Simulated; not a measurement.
# TaAs: one candidate of a structure search

Aim: relax a trial structure of TaAs and see where it ends.

Method: DFT PBE, scalar-relativistic, plane waves, PAW.

**1. The starting structure**

It takes space group Cmmm (No. 65, orthorhombic). The conventional cell has a = 4.943 Å, b = 6.431 Å, c = 14.000 Å, α = 90.00°, β = 90.00°, γ = 90.00°. Ta (site symmetry mmm) is surrounded by 2 As at 2.47 Å. As (site symmetry mmm) has 2 Ta at 2.47 Å as nearest neighbours.

Structure file:

```
CELL_PARAMETERS angstrom
4.05549 0.00000 0.00000
-1.04311 3.91905 0.00000
0.00000 0.00000 14.00000
ATOMIC_POSITIONS crystal
Ta 0.00000 0.00000 0.50000
As 0.50000 0.50000 0.50000
```

The cell is invented: random sheet by layer group and Wyckoff sites. Lengths come from tabulated atomic sizes and are only a guess.

It is a sheet, periodic along a and b, with vacuum along c; volumes and pressures of the box carry no meaning, and space groups named for it are those of the box.

**2. Probe: one point on a coarse mesh**

Input file input.yaml:

```yaml
crystal:
  lattice:
    - [4.055494, 0.0, 0.0]
    - [-1.043113, 3.919049, 0.0]
    - [0.0, 0.0, 14.0]
  atoms:
    - { symbol: Ta, position: [0.0, 0.0, 0.5] }
    - { symbol: As, position: [0.5, 0.5, 0.5] }
  periodic: [true, true, false]
basis:
  ecutwfc: 420
kpoints:
  mp_grid: { grid: [4, 4, 1] }
hamiltonian:
  xc: pbe
scf:
  occupations: { method: gaussian, width: 0.1 }
  lower_state_search: "off"
output:
  forces: true
  stress: true
  eigenvalues: true
```

The run is started by

```
dft run input.yaml --threads 1 --pin off --max-ram 2048MiB --backend cpu --events-out ev --progress --plain --runs-dir out
```

What it wrote, shortened:

```text
Warning: crystal.periodic: the lattice vector that does not repeat stood 0.000° off the slab's normal, 14.000 Å along it as the deck builds it. The run solves the slab on a vector along the normal, 23.800 Å long, with every atom where it was (on the deck's vector they left 14.00 Å outside [...]
Warning: RAYON_NUM_THREADS=1 ignored (pool sized by the plan → 1); use --threads N
[...]
Pseudopotentials: kind: paw
Pseudopotential: Ta, paw, valence charge 13, recommended cutoff 420 eV (normal), Ta.paw
Pseudopotential: As, paw, valence charge 15, recommended cutoff 420 eV (normal), As.paw
Functional definition: PBE
[...]
Crystal: 2 atoms, lattice volume = 378.270 Å³
Basis set: ecut = 420 eV, 7389 PW (Γ), exchange–correlation on 60×60×320 points (8 copies of the dense FFT grid, shifted against one another)
Bands: 18, of which v1, the nominal top of the filled ones, is band 14 counted from 1 (13 counted from 0)
Symmetry: 8 space group operations
Space group: Cmmm (ITA 65), of the structure as read, at distance tolerance 7.2e-5 Å
k-points: 7 of 16
[...]
SCF iter   1: F=—  HF=-14784.678865 eV  |F-HF|=—  |Δ(HF+E_count)|=         —  Δρ=2.50e-3  dr2=2.65e-2  ethr=1.77e-3  ⟨swp⟩=9.1  Hψ=805  notcnv=0
[...]
SCF iter   9: F=-14784.675113 eV  HF=-14784.675113 eV  |F-HF|=5.10e-8  |Δ(HF+E_count)|=   1.64e-7  Δρ=2.73e-6  dr2=3.47e-8  ethr=3.57e-10  ⟨swp⟩=8.6  Hψ=799  notcnv=0
[...]
SCF converged after 9 iterations
Free energy (F): -14784.675113 eV
[...]
E sigma→0 (E₀):  -14784.653102 eV
Entropy (-TS):   -0.044021 eV (-22.010 meV/atom)
Fermi energy:    -4.727045 eV
[...]
--- Forces (eV/Å), atoms counted from 1 ---
  atom   1  Ta     0.00000000     0.00000000     0.00000000
  atom   2  As     0.00000000     0.00000000     0.00000000
[...]
--- 2D stress c σ (N/m, compression-positive) ---
       -5.027590       3.841799       0.000000
        3.841799      -2.982486       0.000000
        0.000000       0.000000       0.000000
  P = ½ c Tr σ = -4.0050 N/m
--- Band table (eV; the first three rows and the last of 7) ---
  k-point 0: bands = ["-73.8514", "-40.4253", "-40.3654", "-40.0700", "-39.9092", "-39.9019", "-39.8325", "-39.8138", "-39.7965", "-15.8918", "-6.4660", "-5.9417", "-5.6498", "-5.2297", "-4.8303", "-4.7548", "-4.4771", "-4.0142"]
[...]
```

Run time: 4.5 s. Hardware: 1 thread of Arm Neoverse V2, shared host; peak memory 0.48 GiB.

From the probe: largest force 0.00 eV/Å, gap on this mesh none (metal). A cheap, loose relaxation comes first.

**3. A loose first relaxation**

Edit input.yaml of step 2 so:

```diff
@@ -22 +22,6 @@
   eigenvalues: true
+relax:
+  adjacent_minimum: "off"
+  f_tol: 0.04
+  max_steps: 70
+  cell: { stress_2d_tol: 0.16 }
```

The run is started by

```
dft run input.yaml --threads 1 --pin off --max-ram 2048MiB --backend cpu --events-out ev --progress --plain --runs-dir out
```

What it wrote:

```text
Warning: crystal.periodic: the lattice vector that does not repeat stood 0.000° off the slab's normal, 14.000 Å along it as the deck builds it. The run solves the slab on a vector along the normal, 23.800 Å long, with every atom where it was (on the deck's vector they left 14.00 Å outside them, and the widest stretch free of ions among them is 0.00 Å). A fractional position that the run reports is one of the run's cell, which starts as this one, and not of the deck's: it goes into a deck with that cell's vectors. The slab on that cell runs as it stands in a deck that lists each atom with its symbol and moment, types crystal.periodic and leaves out crystal.checkpoint, crystal.saddle_side, crystal.structure_sha256, crystal.space_group, crystal.setting, crystal.reduce_to_primitive, crystal.supercell, crystal.defects and each atom's wyckoff. Where those keys changed the vectors of the plane, lay the indices of each lattice_plane and lattice_line anew on these rows. Along the normal they count this vector already. An outside_sphere can name other atoms there (type this run's as sites). In the order of the run's atom list the slab is: crystal.lattice: [[4.055494, 0.0, 0.0], [-1.043113, 3.919049, 0.0], [0.0, -0.0, 23.8]]; position: [0.0, 0.0, 0.2941176470588235]; position: [0.5, 0.49999999999999994, 0.2941176470588235];
Warning: RAYON_NUM_THREADS=1 ignored (pool sized by the plan → 1); use --threads N
crystal.periodic: the lattice vector that does not repeat stood 0.000° off the slab's normal, 14.000 Å along it as the deck builds it. The run solves the slab on a vector along the normal, 23.800 Å long, with every atom where it was (on the deck's vector they left 14.00 Å outside them, and the widest stretch free of ions among them is 0.00 Å). A fractional position that the run reports is one of the run's cell, which starts as this one, and not of the deck's: it goes into a deck with that cell's vectors. The slab on that cell runs as it stands in a deck that lists each atom with its symbol and moment, types crystal.periodic and leaves out crystal.checkpoint, crystal.saddle_side, crystal.structure_sha256, crystal.space_group, crystal.setting, crystal.reduce_to_primitive, crystal.supercell, crystal.defects and each atom's wyckoff. Where those keys changed the vectors of the plane, lay the indices of each lattice_plane and lattice_line anew on these rows. Along the normal they count this vector already. An outside_sphere can name other atoms there (type this run's as sites). In the order of the run's atom list the slab is: crystal.lattice: [[4.055494, 0.0, 0.0], [-1.043113, 3.919049, 0.0], [0.0, -0.0, 23.8]]; position: [0.0, 0.0, 0.2941176470588235]; position: [0.5, 0.49999999999999994, 0.2941176470588235];
Engine: dft, aarch64-unknown-linux-gnu
Pseudopotentials: kind: paw
Pseudopotential: Ta, paw, valence charge 13, recommended cutoff 420 eV (normal), Ta.paw
Pseudopotential: As, paw, valence charge 15, recommended cutoff 420 eV (normal), As.paw
Functional definition: PBE
  parameter kappa = 0.804
  parameter beta = 0.06672455060314922
  exchange = pbe_x(kappa = kappa, mu = beta*pi^2/3)
  correlation = pbe_c(beta = beta)
Crystal: 2 atoms, lattice volume = 378.270 Å³
Basis set: ecut = 420 eV, 7389 PW (Γ), exchange–correlation on 60×60×320 points (8 copies of the dense FFT grid, shifted against one another)
Bands: 18, of which v1, the nominal top of the filled ones, is band 14 counted from 1 (13 counted from 0)
Symmetry: 8 space group operations
Space group: Cmmm (ITA 65), of the structure as read, at distance tolerance 7.2e-5 Å
k-points: 7 of 16
Non-local potential: Ta, projectors of the file, l = 0: 3, l = 1: 2, l = 2: 2, l = 3: 1
Non-local potential: As, projectors of the file, l = 0: 2, l = 1: 2, l = 2: 3, l = 3: 1
PAW form: soft (Blöchl's): semilocal exchange-correlation on the pseudo side does not see the compensation charge
PAW one-centre angular grid: Ta, 590 points (default); XC on 64 Gauss nodes
PAW one-centre angular grid: As, 590 points (default); XC on 64 Gauss nodes
Initial density: superposition of atomic densities (neutral atoms: chi_scale 0, normalization atom), corrected by the library's trained network
Initial wavefunctions: pseudopotential atomic-orbital guess
Functional: x = pbe(κ = 0.804, μ = 0.2195149727645171), c = pbe(β = 0.06672455060314922)
SCF iter   1: F=—  HF=-14784.678865 eV  |F-HF|=—  |Δ(HF+E_count)|=         —  Δρ=2.50e-3  dr2=2.65e-2  ethr=1.77e-3  ⟨swp⟩=9.1  Hψ=805  notcnv=0
preconditioner: auto → LDOS  [metal: Δε(μ)=0.015 eV  Ē_g=4.981 eV  σ=0.100 eV  W_gap=0.08  n_scr=32 (ndim 8)  ℏωp=6.0 eV  f_vac=0.786  D(μ)=9.13/eV (n_scr^D=68)  β→1.0]
SCF iter   2: F=—  HF=-14784.681473 eV  |F-HF|=—  |Δ(HF+E_count)|=   2.61e-3  Δρ=3.38e-3  dr2=4.01e-2  ethr=9.47e-5  ⟨swp⟩=2.9  Hψ=323  notcnv=0
SCF iter   3: F=—  HF=-14784.675318 eV  |F-HF|=—  |Δ(HF+E_count)|=   6.15e-3  Δρ=5.31e-4  dr2=3.07e-3  ethr=9.47e-5  ⟨swp⟩=2.6  Hψ=210  notcnv=0
SCF iter   4: F=—  HF=-14784.675147 eV  |F-HF|=—  |Δ(HF+E_count)|=   1.71e-4  Δρ=5.41e-4  dr2=9.13e-4  ethr=1.09e-5  ⟨swp⟩=3.0  Hψ=194  notcnv=0
SCF iter   5: F=—  HF=-14784.675051 eV  |F-HF|=—  |Δ(HF+E_count)|=   9.56e-5  Δρ=2.02e-4  dr2=2.90e-4  ethr=3.26e-6  ⟨swp⟩=2.7  Hψ=192  notcnv=0
SCF iter   6: F=—  HF=-14784.675066 eV  |F-HF|=—  |Δ(HF+E_count)|=   1.46e-5  Δρ=8.66e-5  dr2=4.81e-5  ethr=1.04e-6  ⟨swp⟩=2.6  Hψ=187  notcnv=0
SCF iter   7: F=—  HF=-14784.675113 eV  |F-HF|=—  |Δ(HF+E_count)|=   4.75e-5  Δρ=3.79e-5  dr2=1.31e-5  ethr=1.72e-7  ⟨swp⟩=2.7  Hψ=231  notcnv=0
SCF iter   8: F=—  HF=-14784.675112 eV  |F-HF|=—  |Δ(HF+E_count)|=   1.10e-6  Δρ=9.21e-6  dr2=6.98e-7  ethr=4.68e-8  ⟨swp⟩=3.0  Hψ=235  notcnv=0
SCF iter   9: F=-14784.675113 eV  HF=-14784.675113 eV  |F-HF|=5.11e-8  |Δ(HF+E_count)|=   1.65e-7  Δρ=2.73e-6  dr2=3.47e-8  ethr=3.57e-10  ⟨swp⟩=8.6  Hψ=799  notcnv=0
SCF 1 converged in 9 iterations: F = -14784.675113 eV  dr2 = 3.47e-8
relax step   1: F+E_penalty+E_count = -14784.67511256 eV  Δ(F+E_penalty+E_count) = +0.000e0 eV  max|allowed force component| = 0.000e0 eV/Å  Δτ_max = 0.0000 Å  P = -4.005 N/m  Ω = 378.270 Å³  fix = [c, alpha, beta]  reactions: c -0.000 N/m  (9 SCF iters, dr2 threshold 1.00e-7 eV, accepted)
Crystal: 2 atoms, lattice volume = 359.786 Å³
Basis set: ecut = 420 eV, 7089 PW (Γ), exchange–correlation on 60×60×320 points (8 copies of the dense FFT grid, shifted against one another)
Initial density: handed on by an earlier stage of this run
Initial wavefunctions: those handed on with the density
iter 1 solved again at ethr=6.35e-5 eV; its pass at ethr=3.10e-3 eV (dr2=1.78e-2 eV) is discarded
SCF iter   1: F=—  HF=-14785.082269 eV  |F-HF|=—  |Δ(HF+E_count)|=         —  Δρ=1.99e-3  dr2=1.89e-2  ethr=6.35e-5  ⟨swp⟩=2.9  Hψ=1066  notcnv=0
preconditioner: auto → LDOS  [metal: Δε(μ)=0.038 eV  Ē_g=5.134 eV  σ=0.100 eV  W_gap=0.21  n_scr=32 (ndim 8)  ℏωp=6.2 eV  f_vac=0.785  D(μ)=8.50/eV (n_scr^D=52)  β→1.0]
SCF iter   2: F=—  HF=-14785.080073 eV  |F-HF|=—  |Δ(HF+E_count)|=   2.20e-3  Δρ=2.04e-3  dr2=1.48e-2  ethr=6.35e-5  ⟨swp⟩=3.0  Hψ=226  notcnv=0
SCF iter   3: F=—  HF=-14785.078042 eV  |F-HF|=—  |Δ(HF+E_count)|=   2.03e-3  Δρ=3.27e-4  dr2=9.30e-4  ethr=5.30e-5  ⟨swp⟩=2.3  Hψ=197  notcnv=0
SCF iter   4: F=—  HF=-14785.077935 eV  |F-HF|=—  |Δ(HF+E_count)|=   1.08e-4  Δρ=1.49e-4  dr2=6.90e-5  ethr=3.32e-6  ⟨swp⟩=3.1  Hψ=208  notcnv=0
SCF iter   5: F=—  HF=-14785.077991 eV  |F-HF|=—  |Δ(HF+E_count)|=   5.66e-5  Δρ=4.61e-5  dr2=1.70e-5  ethr=2.46e-7  ⟨swp⟩=2.7  Hψ=252  notcnv=0
SCF iter   6: F=—  HF=-14785.077994 eV  |F-HF|=—  |Δ(HF+E_count)|=   2.73e-6  Δρ=3.38e-5  dr2=5.13e-6  ethr=6.06e-8  ⟨swp⟩=3.3  Hψ=178  notcnv=0
SCF iter   7: F=—  HF=-14785.077994 eV  |F-HF|=—  |Δ(HF+E_count)|=   1.05e-7  Δρ=1.23e-5  dr2=1.33e-6  ethr=1.83e-8  ⟨swp⟩=2.3  Hψ=180  notcnv=0
SCF iter   8: F=-14785.077994 eV  HF=-14785.077994 eV  |F-HF|=3.30e-8  |Δ(HF+E_count)|=   2.94e-8  Δρ=3.13e-6  dr2=6.71e-8  ethr=7.14e-10  ⟨swp⟩=7.4  Hψ=771  notcnv=0
SCF 2 converged in 8 iterations: F = -14785.077994 eV  dr2 = 6.71e-8
relax step   2: F+E_penalty+E_count = -14785.07799424 eV  Δ(F+E_penalty+E_count) = -4.029e-1 eV  max|allowed force component| = 0.000e0 eV/Å  Δτ_max = 0.0000 Å  P = -4.023 N/m  Ω = 359.786 Å³  energy of the carried Pulay correction = +4.253e-4 eV  fix = [c, alpha, beta]  reactions: c -0.000 N/m  (8 SCF iters, dr2 threshold 2.00e-7 eV, accepted)
Crystal: 2 atoms, lattice volume = 341.969 Å³
Basis set: ecut = 420 eV, 6731 PW (Γ), exchange–correlation on 60×60×320 points (8 copies of the dense FFT grid, shifted against one another)
iter 1 solved again at ethr=1.61e-4 eV; its pass at ethr=3.10e-3 eV (dr2=4.50e-2 eV) is discarded
SCF iter   1: F=—  HF=-14785.513764 eV  |F-HF|=—  |Δ(HF+E_count)|=         —  Δρ=3.23e-3  dr2=4.70e-2  ethr=1.61e-4  ⟨swp⟩=2.0  Hψ=1074  notcnv=0
preconditioner: auto → LDOS  [metal: Δε(μ)=0.059 eV  Ē_g=5.449 eV  σ=0.100 eV  W_gap=0.32  n_scr=32 (ndim 8)  ℏωp=6.3 eV  f_vac=0.785  D(μ)=9.16/eV (n_scr^D=66)  β→1.0]
SCF iter   2: F=—  HF=-14785.511875 eV  |F-HF|=—  |Δ(HF+E_count)|=   1.89e-3  Δρ=3.95e-3  dr2=5.00e-2  ethr=1.61e-4  ⟨swp⟩=3.0  Hψ=267  notcnv=0
SCF iter   3: F=—  HF=-14785.503119 eV  |F-HF|=—  |Δ(HF+E_count)|=   8.76e-3  Δρ=5.36e-4  dr2=1.05e-3  ethr=1.61e-4  ⟨swp⟩=2.1  Hψ=173  notcnv=0
SCF iter   4: F=—  HF=-14785.503153 eV  |F-HF|=—  |Δ(HF+E_count)|=   3.42e-5  Δρ=2.59e-4  dr2=2.43e-4  ethr=3.75e-6  ⟨swp⟩=3.7  Hψ=292  notcnv=0
SCF iter   5: F=—  HF=-14785.503132 eV  |F-HF|=—  |Δ(HF+E_count)|=   2.15e-5  Δρ=9.83e-5  dr2=8.84e-5  ethr=8.69e-7  ⟨swp⟩=2.7  Hψ=205  notcnv=0
SCF iter   6: F=—  HF=-14785.503174 eV  |F-HF|=—  |Δ(HF+E_count)|=   4.17e-5  Δρ=5.70e-5  dr2=1.66e-5  ethr=3.16e-7  ⟨swp⟩=3.7  Hψ=250  notcnv=0
SCF iter   7: F=—  HF=-14785.503174 eV  |F-HF|=—  |Δ(HF+E_count)|=   2.57e-7  Δρ=3.36e-5  dr2=8.27e-6  ethr=5.93e-8  ⟨swp⟩=3.0  Hψ=244  notcnv=0
SCF iter   8: F=—  HF=-14785.503173 eV  |F-HF|=—  |Δ(HF+E_count)|=   1.36e-6  Δρ=1.41e-5  dr2=1.14e-6  ethr=2.95e-8  ⟨swp⟩=2.3  Hψ=197  notcnv=0
SCF iter   9: F=-14785.503173 eV  HF=-14785.503173 eV  |F-HF|=9.38e-8  |Δ(HF+E_count)|=   3.50e-7  Δρ=2.61e-6  dr2=2.81e-8  ethr=7.14e-10  ⟨swp⟩=9.0  Hψ=848  notcnv=0
SCF 3 converged in 9 iterations: F = -14785.503173 eV  dr2 = 2.81e-8
relax step   3: F+E_penalty+E_count = -14785.50317297 eV  Δ(F+E_penalty+E_count) = -4.252e-1 eV  max|allowed force component| = 0.000e0 eV/Å  Δτ_max = 0.0000 Å  P = -3.833 N/m  Ω = 341.969 Å³  energy of the carried Pulay correction = +8.559e-4 eV  fix = [c, alpha, beta]  reactions: c -0.000 N/m  (9 SCF iters, dr2 threshold 2.00e-7 eV, accepted)
[... 14 lines left out ...]
relax step   4: F+E_penalty+E_count = -14785.90121659 eV  Δ(F+E_penalty+E_count) = -3.980e-1 eV  max|allowed force component| = 0.000e0 eV/Å  Δτ_max = 0.0000 Å  P = -2.935 N/m  Ω = 324.689 Å³  energy of the carried Pulay correction = +1.294e-3 eV  fix = [c, alpha, beta]  reactions: c -0.000 N/m  (9 SCF iters, dr2 threshold 2.00e-7 eV, accepted)
[... 14 lines left out ...]
relax step   5: F+E_penalty+E_count = -14786.18204570 eV  Δ(F+E_penalty+E_count) = -2.808e-1 eV  max|allowed force component| = 1.972e-30 eV/Å  Δτ_max = 0.0000 Å  P = -1.002 N/m  Ω = 309.003 Å³  energy of the carried Pulay correction = +1.712e-3 eV  fix = [c, alpha, beta]  reactions: c -0.000 N/m  (9 SCF iters, dr2 threshold 2.00e-7 eV, accepted)
[... 14 lines left out ...]
relax step   6: F+E_penalty+E_count = -14786.18898360 eV  Δ(F+E_penalty+E_count) = -6.938e-3 eV  max|allowed force component| = 2.723e-25 eV/Å  Δτ_max = 0.0000 Å  P = +1.273 N/m  Ω = 299.973 Å³  energy of the carried Pulay correction = +1.963e-3 eV  fix = [c, alpha, beta]  reactions: c +0.000 N/m  (9 SCF iters, dr2 threshold 2.00e-7 eV, accepted)
[... 13 lines left out ...]
relax step   7: F+E_penalty+E_count = -14786.21358598 eV  Δ(F+E_penalty+E_count) = -2.460e-2 eV  max|allowed force component| = 6.311e-30 eV/Å  Δτ_max = 0.0000 Å  P = +0.050 N/m  Ω = 304.156 Å³  energy of the carried Pulay correction = +1.846e-3 eV  fix = [c, alpha, beta]  reactions: c +0.000 N/m  (8 SCF iters, dr2 threshold 2.00e-7 eV, accepted)
Basis set: ecut = 420 eV, 5887 PW (Γ), exchange–correlation on 48×48×320 points (8 copies of the dense FFT grid, shifted against one another)
Initial wavefunctions: pseudopotential atomic-orbital guess (no wavefunctions were taken with the density)
iter 1 solved again at ethr=6.13e-7 eV; its pass at ethr=3.10e-3 eV (dr2=1.72e-4 eV) is discarded
SCF iter   1: F=—  HF=-14786.212331 eV  |F-HF|=—  |Δ(HF+E_count)|=         —  Δρ=4.78e-5  dr2=5.15e-7  ethr=6.13e-7  ⟨swp⟩=6.1  Hψ=1409  notcnv=0
preconditioner: auto → LDOS  [insulator: Δε(μ)=0.111 eV  Ē_g=6.220 eV  σ=0.100 eV  W_gap=0.57  n_scr=24 (ndim 8)  ℏωp=6.7 eV  f_vac=0.788  D(μ)=6.35/eV (n_scr^D=42)  ε∞_Penn≈2.2  β→1.0]
SCF iter   2: F=—  HF=-14786.212920 eV  |F-HF|=—  |Δ(HF+E_count)|=   5.89e-4  Δρ=6.38e-6  dr2=1.53e-7  ethr=1.84e-9  ⟨swp⟩=4.3  Hψ=351  notcnv=0
SCF iter   3: F=—  HF=-14786.212913 eV  |F-HF|=—  |Δ(HF+E_count)|=   7.14e-6  Δρ=3.45e-6  dr2=1.79e-8  ethr=5.46e-10  ⟨swp⟩=3.1  Hψ=257  notcnv=0
SCF iter   4: F=—  HF=-14786.212920 eV  |F-HF|=—  |Δ(HF+E_count)|=   6.28e-6  Δρ=9.43e-7  dr2=1.68e-9  ethr=6.38e-11  ⟨swp⟩=3.6  Hψ=279  notcnv=0
SCF iter   5: F=—  HF=-14786.212920 eV  |F-HF|=—  |Δ(HF+E_count)|=   6.07e-7  Δρ=3.70e-7  dr2=4.34e-10  ethr=6.02e-12  ⟨swp⟩=3.6  Hψ=270  notcnv=0
SCF iter   6: F=-14786.212920 eV  HF=-14786.212920 eV  |F-HF|=7.35e-10  |Δ(HF+E_count)|=   1.44e-8  Δρ=1.84e-7  dr2=1.61e-10  ethr=1.00e-12  ⟨swp⟩=11.1  Hψ=719  notcnv=0
SCF 8 converged in 6 iterations: F = -14786.212920 eV  dr2 = 1.61e-10
relax step   8: F+E_penalty+E_count = -14786.21292015 eV  Δ(F+E_penalty+E_count) = +6.658e-4 eV  max|allowed force component| = 6.311e-30 eV/Å  Δτ_max = 0.0000 Å  P = +0.046 N/m  Ω = 304.156 Å³  fix = [c, alpha, beta]  reactions: c +0.000 N/m  stress off target by 1.03e-1 N/m on what of the cell is left free  SCF on the basis re-selected at this cell (its energy is not comparable with the rows above)  (6 SCF iters)
basis re-selected at this cell: Δ(F+E_penalty+E_count) = +6.658e-4 eV, ΔP = -0.004 N/m vs the last step (what re-selecting the basis moved, of the pressure what is left beyond the Pulay correction that the steps carried, after the strain that the cell walked since its last selection, with what the two solves' SCF thresholds leave and, on support functions, any second-order correction that the steps lacked; it is no measure of the basis error at this ecutwfc). The dense FFT grid was sized anew with the basis: this SCF ran on 24×24×160 points, the steps before it on 30×30×160, so part of this shift can come from that change (see relax.cell in the input reference). This SCF's stress stands 1.03e-1 N/m from its target on what of the cell is left free (relax.cell.stress_2d_tol is 1.60e-1 N/m) and its largest allowed force component is 6.31e-30 eV/Å (relax.f_tol is 4.00e-2 eV/Å): within both
SCF converged after 6 iterations
Free energy (F): -14786.212920 eV
Harris-Foulkes:  -14786.212920 eV  (|F-HF|=7.35e-10)
Internal energy: -14786.181164 eV  (E = F + TS)
E sigma→0 (E₀):  -14786.197042 eV
Entropy (-TS):   -0.031756 eV (-15.878 meV/atom)
Fermi energy:    -4.552908 eV
--- Per-component energies (eV) ---
  E_band       = -873.590232
  E_kinetic    = 468.347642
  E_local      = -31914.766677  (includes V_loc(G=0)·N_el)
  E_nonlocal   = -656.223481
  E_hartree    = 15695.288860
  E_xc         = -295.649767
  E_vxc        = -280.529994  (∫ρ·V_xc dr)
  E_paw        = -10231.886674  (= ΣΔE_a)
  E_vpaw       = 119.004608  (= ΣTr[D̂ρ^β])
  E_aug_tail   = 0.000152  (compensation charges beyond the density's cutoff)
  E_ewald      = 12148.708780
  E_smearing   = -0.031756  (= −TS)
  E_closure    = 0.000000  (closes the sum)
  Σ components = -14786.212920   (vs F -14786.212920, Δ=0.00e0)
--- Forces (eV/Å), atoms counted from 1 ---
  atom   1  Ta     0.00000000     0.00000000     0.00000000
  atom   2  As     0.00000000     0.00000000     0.00000000
  max |Σ_I F_I| component: 1.26e-29 eV/Å
--- 2D stress c σ (N/m, compression-positive) ---
        0.060859      -0.054494       0.000000
       -0.054494       0.031850       0.000000
        0.000000       0.000000       0.000000
  P = ½ c Tr σ = 0.0464 N/m
--- Band table (eV; the first three rows and the last of 7) ---
  k-point 0: bands = ["-73.2776", "-39.9329", "-39.9114", "-39.9018", "-39.9016", "-39.8714", "-39.7746", "-39.7638", "-39.7632", "-16.9505", "-7.1811", "-6.9461", "-5.0630", "-4.7072", "-4.7058", "-4.3325", "-3.7154", "-3.7121"]
  k-point 1: bands = ["-73.2762", "-40.1050", "-40.0483", "-39.9269", "-39.9015", "-39.8759", "-39.7456", "-39.6919", "-39.5552", "-16.1997", "-8.8094", "-7.4622", "-7.4068", "-4.7740", "-4.4976", "-3.5660", "-3.1631", "-0.1820"]
  k-point 2: bands = ["-73.2749", "-40.2049", "-40.1354", "-39.9457", "-39.9013", "-39.8731", "-39.7230", "-39.6552", "-39.4407", "-15.0598", "-10.9667", "-8.4165", "-7.7321", "-4.3532", "-3.4073", "-2.7485", "-1.8023", "-0.8023"]
  k-point 6: bands = ["-73.2725", "-39.9307", "-39.9096", "-39.9032", "-39.9031", "-39.8609", "-39.8514", "-39.8507", "-39.7592", "-15.6348", "-7.7852", "-7.7779", "-5.3328", "-5.3318", "-4.9682", "-3.9030", "-2.7288", "-2.1187"]
--- Relaxed structure (7 steps of the walk, 7 accepted, 1 SCFs on fresh bases) ---
  F+E_penalty+E_count = -14786.21292015 eV   max|allowed force component| = 6.311e-30 eV/Å   (the final SCF, on the basis selected at the relaxed cell)
  cell:  # Å, volume = 304.1558 Å³
    - [3.544477997702968, 0.4651195631358101, 0.0]
    - [-0.4622037691776223, 3.5448593991821573, 0.0]
    - [0.0, 0.0, 23.8]
  atoms:
    - { symbol: Ta, position: [1.303500939097183e-35, 5.067849881806115e-35, 0.29411764705882354] }
    - { symbol: As, position: [0.5, 0.49999999999999994, 0.29411764705882354] }
```

Wall time 32 s (1 thread of Arm Neoverse V2, shared host); peak memory 0.51 GiB.

Step by step:

| step | energy from step 1 (eV/cell) | largest force component (eV/Å) | area (Å²) |
| --- | --- | --- | --- |
| 1 | 0.0000 | 0.0000 | 15.894 |
| 2 | -0.4029 | 0.0000 | 15.117 |
| 3 | -0.8281 | 0.0000 | 14.368 |
| 4 | -1.2261 | 0.0000 | 13.642 |
| 5 | -1.5069 | 0.0000 | 12.983 |
| 6 | -1.5139 | 0.0000 | 12.604 |
| 7 | -1.5385 | 0.0000 | 12.780 |
| 8 | -1.5378 | 0.0000 | 12.780 |

Step 1 is the start. The plane-wave basis is chosen anew at step 8, where the geometry repeats and the energy can jump. The program itself set the box along c to 23.8 Å, to cut off the images.

|  | before | after |
| --- | --- | --- |
| a (Å) | 4.055 | 3.575 |
| b (Å) | 4.055 | 3.575 |
| γ (°) | 104.9 | 90.0 |
| area (Å²/atom) | 7.95 | 6.39 |
| thickness between outermost nuclei (Å) | 0.00 | 0.00 |
| shortest distance (Å) | 2.472 | 2.527 |
| layer group | cmmm (No. 47) | p4/mmm (No. 61) |

[end of part 1 of 2]
